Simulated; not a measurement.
# RaS (WC type): the equilibrium volume, part 4 of 4

Aim: the volume at which the pressure of RaS (WC type) vanishes. The cell was built by placing the elements on the sites of a structure type; the runs don't test whether it is the stable form.

DFT PBEsol, scalar-relativistic, plane waves, PAW. Earlier steps stand in the parts before.

## Step 9: Next volume: 34.072 Å³/atom, shape and atoms relaxed

input.yaml

```yaml
crystal:
  lattice:
    - [4.4195518613, -1.0e-10, 0.0]
    - [-2.2097759306, 3.8274441852, 0.0]
    - [0.0, 0.0, 4.0284995763]
  atoms:
    - { symbol: Ra, position: [0.0, 0.0, 0.0] }
    - { symbol: S, position: [0.6666666667, 0.3333333333, 0.5] }
basis:
  ecutwfc: 600
  ecutrho_ratio: 5
kpoints:
  mp_grid: { grid: [6, 6, 6] }
hamiltonian:
  xc: pbesol
scf:
  occupations: { method: gaussian, width: 0.05 }
output:
  forces: true
  stress: true
  eigenvalues: true
relax:
  f_tol: 0.01
  max_steps: 40
  cell: { stress_tol: 0.1, fix: [volume] }
```

Standard output:

```text
Warning: RAYON_NUM_THREADS=4 ignored (pool sized by the plan → 4); use --threads N
Engine: dft, x86_64-unknown-linux-gnu
Pseudopotentials: kind: paw
Pseudopotential: Ra, paw, valence charge 20, recommended cutoff 540 eV (normal), Ra.paw
Pseudopotential: S, paw, valence charge 6, recommended cutoff 420 eV (normal), S.paw
Functional definition: PBEsol
  exchange = pbesol_x
  correlation = pbesol_c
Crystal: 2 atoms, lattice volume = 68.144 Å³
Basis set: ecut = 600 eV, 2267 PW (Γ), exchange–correlation on 80×80×72 points (8 copies of the dense FFT grid, shifted against one another)
Bands: 17, of which v1, the nominal top of the filled ones, is band 13 counted from 1 (12 counted from 0)
Symmetry: 12 space group operations
Space group: P-6m2 (ITA 187), of the structure as read, at distance tolerance 4.1e-5 Å
k-points: 28 of 216 (time reversal used)
Non-local potential: Ra, projectors of the file, l = 0: 3, l = 1: 3, l = 2: 3, l = 3: 3
Non-local potential: S, projectors of the file, l = 0: 2, l = 1: 2, l = 2: 2
PAW form: soft (Blöchl's): semilocal exchange-correlation on the pseudo side does not see the compensation charge
PAW frozen core: Ra, regenerated for the run's functional, and the local potential with it (the file was generated under x = pbe(κ = 0.804, μ = 0.2195149727645171), c = pbe(β = 0.06672455060314922))
PAW frozen core: S, regenerated for the run's functional, and the local potential with it (the file was generated under x = pbe(κ = 0.804, μ = 0.2195149727645171), c = pbe(β = 0.06672455060314922))
PAW one-centre angular grid: Ra, 590 points (default); XC on 64 Gauss nodes
PAW one-centre angular grid: S, 110 points (default); XC on 64 Gauss nodes
Initial density: superposition of atomic densities (chi_scale 0.1, normalization cell, long waves kept (reshape's long-wave potential 0.00 eV rms))
Initial wavefunctions: pseudopotential atomic-orbital guess
Functional: x = pbesol(κ = 0.804, μ = 0.12345679012345678), c = pbesol(β = 0.046)
SCF iter   1: F=—  HF=-16074.253565 eV  |F-HF|=—  |Δ(HF+E_count)|=         —  Δρ=2.52e-2  dr2=7.61e-1  ethr=3.10e-3  ⟨swp⟩=7.9  Hψ=3122  notcnv=0
preconditioner: auto → Resta (q_TF=auto, 2.324 Å⁻¹)  ε∞=3.2  [insulator: Δε(μ)=1.559 eV  Ē_g=11.299 eV  σ=0.050 eV  W_gap=1.00  n_scr=20 (ndim 8)  ℏωp=16.8 eV  f_vac=0.000  D(μ)=0.00/eV (n_scr^D=0)  ε∞_Penn≈3.2]
SCF iter   2: F=—  HF=-16074.048730 eV  |F-HF|=—  |Δ(HF+E_count)|=   2.05e-1  Δρ=1.25e-2  dr2=2.05e-1  ethr=2.93e-3  ⟨swp⟩=3.0  Hψ=896  notcnv=0
SCF iter   3: F=—  HF=-16073.999680 eV  |F-HF|=—  |Δ(HF+E_count)|=   4.90e-2  Δρ=3.72e-3  dr2=1.60e-2  ethr=7.90e-4  ⟨swp⟩=3.0  Hψ=859  notcnv=0
SCF iter   4: F=—  HF=-16074.004511 eV  |F-HF|=—  |Δ(HF+E_count)|=   4.83e-3  Δρ=1.03e-3  dr2=1.16e-3  ethr=6.17e-5  ⟨swp⟩=2.1  Hψ=771  notcnv=0
SCF iter   5: F=—  HF=-16074.005655 eV  |F-HF|=—  |Δ(HF+E_count)|=   1.14e-3  Δρ=2.42e-4  dr2=3.79e-5  ethr=4.45e-6  ⟨swp⟩=2.0  Hψ=716  notcnv=0
SCF iter   6: F=—  HF=-16074.005714 eV  |F-HF|=—  |Δ(HF+E_count)|=   5.91e-5  Δρ=5.88e-5  dr2=2.65e-6  ethr=1.46e-7  ⟨swp⟩=2.2  Hψ=780  notcnv=0
SCF iter   7: F=-16074.005719 eV  HF=-16074.005719 eV  |F-HF|=1.91e-8  |Δ(HF+E_count)|=   4.56e-6  Δρ=6.90e-6  dr2=2.13e-8  ethr=3.85e-10  ⟨swp⟩=6.1  Hψ=3071  notcnv=0
SCF 1 converged in 7 iterations: F = -16074.005719 eV  dr2 = 2.13e-8
relax step   1: F+E_penalty+E_count = -16074.00571854 eV  Δ(F+E_penalty+E_count) = +0.000e0 eV  max|allowed force component| = 1.850e-17 eV/Å  Δτ_max = 0.0000 Å  P = -0.115 GPa  Ω = 68.144 Å³  fix = [volume]  reactions: volume -0.115 GPa  (7 SCF iters, dr2 threshold 1.00e-7 eV, accepted)
Initial density: handed on by an earlier stage of this run
Initial wavefunctions: pseudopotential atomic-orbital guess (no wavefunctions were taken with the density)
iter 1 solved again at ethr=2.21e-7 eV; its pass at ethr=3.10e-3 eV (dr2=5.76e-5 eV) is discarded
SCF iter   1: F=—  HF=-16074.005713 eV  |F-HF|=—  |Δ(HF+E_count)|=         —  Δρ=6.78e-6  dr2=2.10e-8  ethr=2.21e-7  ⟨swp⟩=3.5  Hψ=4421  notcnv=0
eigensolver tolerance schedule: the retry pair's looser diagonalisation over-reported the residual by 2745.33 of it (diagonalisation noise at 0.24 of the residual, at the tolerance the schedule requests for it); recorded, not acted on — ethr = c·dr2/N_el stays at c = 1.0e-1
preconditioner: auto → Resta (q_TF=auto, 2.324 Å⁻¹)  ε∞=3.2  [insulator: Δε(μ)=1.896 eV  Ē_g=11.271 eV  σ=0.050 eV  W_gap=1.00  n_scr=20 (ndim 8)  ℏωp=16.8 eV  f_vac=0.051  D(μ)=0.00/eV (n_scr^D=0)  ε∞_Penn≈3.2]
SCF iter   2: F=—  HF=-16074.005719 eV  |F-HF|=—  |Δ(HF+E_count)|=   5.79e-6  Δρ=4.10e-6  dr2=7.25e-9  ethr=8.06e-11  ⟨swp⟩=3.0  Hψ=1104  notcnv=0
SCF iter   3: F=—  HF=-16074.005719 eV  |F-HF|=—  |Δ(HF+E_count)|=   1.00e-8  Δρ=9.58e-7  dr2=5.58e-10  ethr=2.79e-11  ⟨swp⟩=2.0  Hψ=668  notcnv=0
SCF iter   4: F=-16074.005719 eV  HF=-16074.005719 eV  |F-HF|=1.27e-11  |Δ(HF+E_count)|=  1.31e-10  Δρ=3.44e-7  dr2=3.54e-11  ethr=1.00e-12  ⟨swp⟩=5.2  Hψ=2597  notcnv=0
SCF 2 converged in 4 iterations: F = -16074.005719 eV  dr2 = 3.54e-11
relax step   2: F+E_penalty+E_count = -16074.00571854 eV  Δ(F+E_penalty+E_count) = -5.082e-9 eV  max|allowed force component| = 2.776e-17 eV/Å  Δτ_max = 0.0000 Å  P = -0.115 GPa  Ω = 68.144 Å³  fix = [volume]  reactions: volume -0.115 GPa  stress off target by 2.35e-2 GPa on what of the cell is left free  SCF on the basis re-selected at this cell (its energy is not comparable with the rows above)  (4 SCF iters)
basis re-selected at this cell: Δ(F+E_penalty+E_count) = -5.082e-9 eV, ΔP = +0.000 GPa vs the last step (what re-selecting the basis moved, of the pressure what is left beyond the Pulay correction that the steps carried, after the strain that the cell walked since its last selection, with what the two solves' SCF thresholds leave and, on support functions, any second-order correction that the steps lacked; it is no measure of the basis error at this ecutwfc). This SCF's stress stands 2.35e-2 GPa from its target on what of the cell is left free (relax.cell.stress_tol is 1.00e-1 GPa) and its largest allowed force component is 2.78e-17 eV/Å (relax.f_tol is 1.00e-2 eV/Å): within both
SCF converged after 4 iterations
Free energy (F): -16074.005719 eV
Harris-Foulkes:  -16074.005719 eV  (|F-HF|=1.27e-11)
Internal energy: -16074.005719 eV  (E = F + TS)
E sigma→0 (E₀):  -16074.005719 eV
Fermi energy:    8.922414 eV
--- Per-component energies (eV) ---
  E_band       = -562.250439
  E_kinetic    = 433.293964
  E_local      = -3191.897062  (includes V_loc(G=0)·N_el)
  E_nonlocal   = 516.928817
  E_hartree    = 1195.795246
  E_xc         = -691.405836
  E_vxc        = -284.823294  (∫ρ·V_xc dr)
  E_paw        = -11844.189079  (= ΣΔE_a)
  E_vpaw       = -427.343635  (= ΣTr[D̂ρ^β])
  E_aug_tail   = 0.000228  (compensation charges beyond the density's cutoff)
  E_ewald      = -2492.812161
  E_core_change = 0.280164  (= ΣΔE_core)
  E_smearing   = -0.000000  (= −TS)
  E_closure    = 0.000000  (closes the sum)
  Σ components = -16074.005719   (vs F -16074.005719, Δ=0.00e0)
--- Forces (eV/Å), atoms counted from 1 ---
  atom   1  Ra     0.00000000     0.00000000     0.00000000
  atom   2  S     -0.00000000    -0.00000000     0.00000000
  max |Σ_I F_I| component: 5.55e-17 eV/Å
--- Stress (GPa, compression-positive) ---
       -0.103398      -0.000000       0.000000
        0.000000      -0.103398       0.000000
        0.000000       0.000000      -0.138627
  P = ⅓ Tr σ = -0.1151 GPa (-1.151 kbar)
--- Band table (eV; the first three rows and the last of 28) ---
  k-point 0: bands = ["-54.3771", "-54.3771", "-54.3646", "-54.3602", "-54.3602", "-20.5041", "-2.7604", "-2.0783", "-2.0783", "-1.9187", "7.1582", "7.1582", "7.9743", "9.8706", "10.4373", "13.7226", "13.7226"]
  k-point 1: bands = ["-54.3771", "-54.3771", "-54.3645", "-54.3602", "-54.3602", "-20.4909", "-3.2621", "-2.0427", "-2.0427", "-1.4823", "7.0333", "7.1778", "7.1778", "10.7315", "11.1480", "12.8468", "12.8468"]
  k-point 2: bands = ["-54.3771", "-54.3771", "-54.3642", "-54.3603", "-54.3603", "-20.4644", "-3.8709", "-1.9696", "-1.9696", "-0.9614", "5.8497", "7.1956", "7.1956", "11.8439", "12.2019", "12.2019", "13.0233"]
  k-point 27: bands = ["-54.3771", "-54.3771", "-54.3640", "-54.3603", "-54.3603", "-20.4148", "-2.8189", "-2.5340", "-2.4787", "-2.3958", "5.8409", "6.7943", "7.8316", "12.3119", "13.5366", "13.8394", "14.1347"]
--- Relaxed structure (1 steps of the walk, 1 accepted, 1 SCFs on fresh bases) ---
  F+E_penalty+E_count = -16074.00571854 eV   max|allowed force component| = 2.776e-17 eV/Å   (the final SCF, on the basis selected at the relaxed cell)
  cell:  # Å, volume = 68.1444 Å³
    - [4.419551861254621, -7.886742686858272e-11, 0.0]
    - [-2.209775930559009, 3.827444185228734, 0.0]
    - [0.0, 0.0, 4.0284995763]
  atoms:
    - { symbol: Ra, position: [-3.700743415524895e-17, 0.0, 0.0] }
    - { symbol: S, position: [0.6666666666666667, 0.3333333333333333, 0.5000000000000001] }
```

Wall time 20 s (4 threads of an x86-64 CPU, shared host); peak memory 0.5 GiB.

Step by step:

```csv
step,energy from step 1 (meV/atom),largest force component (eV/Å),pressure (GPa),volume (Å³/atom)
1,0.0,0.000,-0.12,34.072
2,0.0,0.000,-0.12,34.072
```

Step 1 is the start. Step 2 repeats the geometry before it on a plane-wave basis chosen anew for the final cell, which leaves the energy as it was.

This gives: volume 34.072 Å³/atom, pressure -0.12 GPa, gap on the mesh 1.90 eV.

## Step 10: Stepping to 33.974 Å³/atom, shape and atoms relaxed

input.yaml: that of step 9 with these lines changed.

```diff
@@ -2,5 +2,5 @@
   lattice:
-    - [4.4195518613, -1.0e-10, 0.0]
-    - [-2.2097759306, 3.8274441852, 0.0]
-    - [0.0, 0.0, 4.0284995763]
+    - [4.4153194428, -1.0e-10, 0.0]
+    - [-2.2076597214, 3.8237788034, 0.0]
+    - [0.0, 0.0, 4.0246416522]
   atoms:
```

Standard output:

```text
Warning: RAYON_NUM_THREADS=4 ignored (pool sized by the plan → 4); use --threads N
[... 7 set-up lines as earlier in the session ...]
Crystal: 2 atoms, lattice volume = 67.949 Å³
Basis set: ecut = 600 eV, 2267 PW (Γ), exchange–correlation on 80×80×72 points (8 copies of the dense FFT grid, shifted against one another)
Bands: 17, of which v1, the nominal top of the filled ones, is band 13 counted from 1 (12 counted from 0)
[... 2 set-up lines as earlier in the session ...]
k-points: 28 of 216 (time reversal used)
[... 10 set-up lines as earlier in the session ...]
SCF iter   1: F=—  HF=-16074.253416 eV  |F-HF|=—  |Δ(HF+E_count)|=         —  Δρ=2.52e-2  dr2=7.60e-1  ethr=3.10e-3  ⟨swp⟩=7.8  Hψ=3103  notcnv=0
preconditioner: auto → Resta (q_TF=auto, 2.325 Å⁻¹)  ε∞=3.2  [insulator: Δε(μ)=1.557 eV  Ē_g=11.305 eV  σ=0.050 eV  W_gap=1.00  n_scr=20 (ndim 8)  ℏωp=16.9 eV  f_vac=0.000  D(μ)=0.00/eV (n_scr^D=0)  ε∞_Penn≈3.2]
SCF iter   2: F=—  HF=-16074.048901 eV  |F-HF|=—  |Δ(HF+E_count)|=   2.05e-1  Δρ=1.26e-2  dr2=2.05e-1  ethr=2.92e-3  ⟨swp⟩=3.0  Hψ=896  notcnv=0
SCF iter   3: F=—  HF=-16073.999779 eV  |F-HF|=—  |Δ(HF+E_count)|=   4.91e-2  Δρ=3.72e-3  dr2=1.59e-2  ethr=7.90e-4  ⟨swp⟩=3.0  Hψ=857  notcnv=0
SCF iter   4: F=—  HF=-16074.004589 eV  |F-HF|=—  |Δ(HF+E_count)|=   4.81e-3  Δρ=1.03e-3  dr2=1.15e-3  ethr=6.13e-5  ⟨swp⟩=2.1  Hψ=771  notcnv=0
SCF iter   5: F=—  HF=-16074.005723 eV  |F-HF|=—  |Δ(HF+E_count)|=   1.13e-3  Δρ=2.41e-4  dr2=3.74e-5  ethr=4.42e-6  ⟨swp⟩=2.0  Hψ=716  notcnv=0
SCF iter   6: F=—  HF=-16074.005784 eV  |F-HF|=—  |Δ(HF+E_count)|=   6.13e-5  Δρ=5.86e-5  dr2=2.62e-6  ethr=1.44e-7  ⟨swp⟩=2.2  Hψ=773  notcnv=0
SCF iter   7: F=-16074.005789 eV  HF=-16074.005789 eV  |F-HF|=1.86e-8  |Δ(HF+E_count)|=   4.47e-6  Δρ=6.88e-6  dr2=2.11e-8  ethr=3.85e-10  ⟨swp⟩=6.1  Hψ=3079  notcnv=0
SCF 1 converged in 7 iterations: F = -16074.005789 eV  dr2 = 2.11e-8
relax step   1: F+E_penalty+E_count = -16074.00578891 eV  Δ(F+E_penalty+E_count) = +0.000e0 eV  max|allowed force component| = 3.701e-17 eV/Å  Δτ_max = 0.0000 Å  P = -0.000 GPa  Ω = 67.949 Å³  fix = [volume]  reactions: volume -0.000 GPa  (7 SCF iters, dr2 threshold 1.00e-7 eV, accepted)
[... 2 set-up lines as earlier in the session ...]
iter 1 solved again at ethr=2.24e-7 eV; its pass at ethr=3.10e-3 eV (dr2=5.83e-5 eV) is discarded
SCF iter   1: F=—  HF=-16074.005784 eV  |F-HF|=—  |Δ(HF+E_count)|=         —  Δρ=6.77e-6  dr2=2.07e-8  ethr=2.24e-7  ⟨swp⟩=3.7  Hψ=4507  notcnv=0
eigensolver tolerance schedule: the retry pair's looser diagonalisation over-reported the residual by 2812.05 of it (diagonalisation noise at 0.26 of the residual, at the tolerance the schedule requests for it); recorded, not acted on — ethr = c·dr2/N_el stays at c = 1.0e-1
preconditioner: auto → Resta (q_TF=auto, 2.325 Å⁻¹)  ε∞=3.2  [insulator: Δε(μ)=1.896 eV  Ē_g=11.277 eV  σ=0.050 eV  W_gap=1.00  n_scr=20 (ndim 8)  ℏωp=16.9 eV  f_vac=0.050  D(μ)=0.00/eV (n_scr^D=0)  ε∞_Penn≈3.2]
SCF iter   2: F=—  HF=-16074.005789 eV  |F-HF|=—  |Δ(HF+E_count)|=   4.40e-6  Δρ=4.02e-6  dr2=7.08e-9  ethr=7.97e-11  ⟨swp⟩=2.6  Hψ=1000  notcnv=0
SCF iter   3: F=—  HF=-16074.005789 eV  |F-HF|=—  |Δ(HF+E_count)|=   9.71e-9  Δρ=7.43e-7  dr2=3.33e-10  ethr=2.72e-11  ⟨swp⟩=2.0  Hψ=669  notcnv=0
SCF iter   4: F=-16074.005789 eV  HF=-16074.005789 eV  |F-HF|=1.82e-12  |Δ(HF+E_count)|=  2.18e-10  Δρ=1.90e-7  dr2=1.11e-11  ethr=1.00e-12  ⟨swp⟩=7.0  Hψ=2465  notcnv=0
SCF 2 converged in 4 iterations: F = -16074.005789 eV  dr2 = 1.11e-11
relax step   2: F+E_penalty+E_count = -16074.00578891 eV  Δ(F+E_penalty+E_count) = -5.259e-9 eV  max|allowed force component| = 7.401e-17 eV/Å  Δτ_max = 0.0000 Å  P = +0.000 GPa  Ω = 67.949 Å³  fix = [volume]  reactions: volume +0.000 GPa  stress off target by 6.50e-3 GPa on what of the cell is left free  SCF on the basis re-selected at this cell (its energy is not comparable with the rows above)  (4 SCF iters)
basis re-selected at this cell: Δ(F+E_penalty+E_count) = -5.259e-9 eV, ΔP = +0.000 GPa vs the last step (what re-selecting the basis moved, of the pressure what is left beyond the Pulay correction that the steps carried, after the strain that the cell walked since its last selection, with what the two solves' SCF thresholds leave and, on support functions, any second-order correction that the steps lacked; it is no measure of the basis error at this ecutwfc). This SCF's stress stands 6.50e-3 GPa from its target on what of the cell is left free (relax.cell.stress_tol is 1.00e-1 GPa) and its largest allowed force component is 7.40e-17 eV/Å (relax.f_tol is 1.00e-2 eV/Å): within both
SCF converged after 4 iterations
Free energy (F): -16074.005789 eV
Harris-Foulkes:  -16074.005789 eV  (|F-HF|=1.82e-12)
Internal energy: -16074.005789 eV  (E = F + TS)
E sigma→0 (E₀):  -16074.005789 eV
Fermi energy:    8.957406 eV
--- Per-component energies (eV) ---
  E_band       = -561.271807
  E_kinetic    = 433.378273
  E_local      = -3188.164633  (includes V_loc(G=0)·N_el)
  E_nonlocal   = 516.941386
  E_hartree    = 1194.396611
  E_xc         = -691.443492
  E_vxc        = -284.873187  (∫ρ·V_xc dr)
  E_paw        = -11844.192616  (= ΣΔE_a)
  E_vpaw       = -427.347080  (= ΣTr[D̂ρ^β])
  E_aug_tail   = 0.000228  (compensation charges beyond the density's cutoff)
  E_ewald      = -2495.201711
  E_core_change = 0.280164  (= ΣΔE_core)
  E_smearing   = -0.000000  (= −TS)
  E_closure    = 0.000000  (closes the sum)
  Σ components = -16074.005789   (vs F -16074.005789, Δ=0.00e0)
--- Forces (eV/Å), atoms counted from 1 ---
  atom   1  Ra     0.00000000     0.00000000     0.00000000
  atom   2  S     -0.00000000    -0.00000000    -0.00000000
  max |Σ_I F_I| component: 3.70e-17 eV/Å
--- Stress (GPa, compression-positive) ---
        0.003264       0.000000       0.000000
        0.000000       0.003264      -0.000000
        0.000000      -0.000000      -0.006480
  P = ⅓ Tr σ = 0.0000 GPa (0.000 kbar)
--- Band table (eV; the first three rows and the last of 28) ---
  k-point 0: bands = ["-54.3346", "-54.3346", "-54.3221", "-54.3177", "-54.3177", "-20.4637", "-2.7331", "-2.0377", "-2.0377", "-1.8778", "7.1880", "7.1880", "8.0096", "9.9052", "10.4741", "13.7634", "13.7634"]
  k-point 1: bands = ["-54.3346", "-54.3346", "-54.3219", "-54.3177", "-54.3177", "-20.4503", "-3.2348", "-2.0017", "-2.0017", "-1.4420", "7.0660", "7.2077", "7.2077", "10.7682", "11.1851", "12.8837", "12.8837"]
  k-point 2: bands = ["-54.3346", "-54.3346", "-54.3217", "-54.3177", "-54.3177", "-20.4235", "-3.8459", "-1.9279", "-1.9279", "-0.9192", "5.8781", "7.2251", "7.2251", "11.8829", "12.2366", "12.2366", "13.0641"]
  k-point 27: bands = ["-54.3345", "-54.3345", "-54.3214", "-54.3178", "-54.3178", "-20.3732", "-2.7853", "-2.4980", "-2.4505", "-2.3579", "5.8647", "6.8278", "7.8687", "12.3519", "13.5774", "13.8848", "14.1724"]
--- Relaxed structure (1 steps of the walk, 1 accepted, 1 SCFs on fresh bases) ---
  F+E_penalty+E_count = -16074.00578891 eV   max|allowed force component| = 7.401e-17 eV/Å   (the final SCF, on the basis selected at the relaxed cell)
  cell:  # Å, volume = 67.9488 Å³
    - [4.415319442835708, -4.999990939404008e-11, 0.0]
    - [-2.2076597213745526, 3.823778803344077, 0.0]
    - [0.0, 0.0, 4.0246416522]
  atoms:
    - { symbol: Ra, position: [-3.7007434155248937e-17, 0.0, 0.0] }
    - { symbol: S, position: [0.6666666666666666, 0.33333333333333326, 0.5] }
```

It took 18 s on 4 threads of an x86-64 CPU, shared host; peak memory 0.51 GiB.

Step by step:

```csv
step,energy from step 1 (meV/atom),largest force component (eV/Å),pressure (GPa),volume (Å³/atom)
1,0.0,0.000,0.00,33.974
2,0.0,0.000,0.00,33.974
```

Step 1 is the start. Step 2 repeats the geometry before it on a plane-wave basis chosen anew for the final cell, which leaves the energy as it was. The run keeps the 12 symmetry operations that it found, so it can't reach a distortion that breaks them.

In short: volume 33.974 Å³/atom, pressure 0.00 GPa, gap on the mesh 1.90 eV.

## Step 11: The way to zero pressure

```csv
step,level,mesh,relaxed,volume (Å³/atom),pressure (GPa)
2,PBEsol,6×6×4,nothing,40.125,-4.95
3,PBEsol,6×6×4,"shape, atoms",40.125,-4.61
4,PBEsol,6×6×4,"shape, atoms",38.890,-4.00
5,PBEsol,6×6×4,"shape, atoms",36.946,-2.74
6,PBEsol,6×6×4,"shape, atoms",35.099,-1.21
7,PBEsol,6×6×4,"shape, atoms",33.936,0.06
8,PBEsol,6×6×6,"shape, atoms",33.936,0.05
9,PBEsol,6×6×6,"shape, atoms",34.072,-0.12
10,PBEsol,6×6×6,"shape, atoms",33.974,0.00
```

How the cell compares, before and after:

| cell as typed | before | after | change |
| --- | --- | --- | --- |
| a (Å) | 4.562 | 4.415 | -3.2 % |
| b (Å) | 4.562 | 4.415 | -3.2 % |
| c (Å) | 4.452 | 4.025 | -9.6 % |
| volume (Å³/atom) | 40.125 | 33.974 | -15.3 % |
| shortest distance (Å) | 3.449 | 3.248 | -5.8 % |
| space group | P-6m2 | P-6m2 | same |

## Step 12: Summary of results

What follows sums up all 4 parts. Changes of volume or cell count from the first structure of part 1.

| quantity | value |
| --- | --- |
| volume | 33.974 Å³/atom |
| pressure | 0.00 GPa |
| conventional cell | a = 4.415 Å, b = 4.415 Å, c = 4.025 Å, α = 90.00°, β = 90.00°, γ = 120.00° |
| gap on the mesh | 1.90 eV |

What this shows: Over the 9 runs shown the cell moved from 40.12 to 33.97 Å³/atom, a change of -15.3 %, where the pressure is zero within 0.01 GPa. Relaxing shape and atoms at fixed volume gained 40 meV/atom in step 3. Spin–orbit coupling is left out, though the cell holds Ra; in elements this heavy it can shift levels and gaps by tenths of an eV.

The gaps are Kohn-Sham values of a semilocal functional, not quasiparticle or optical gaps. Such gaps usually fall short of the measured ones.
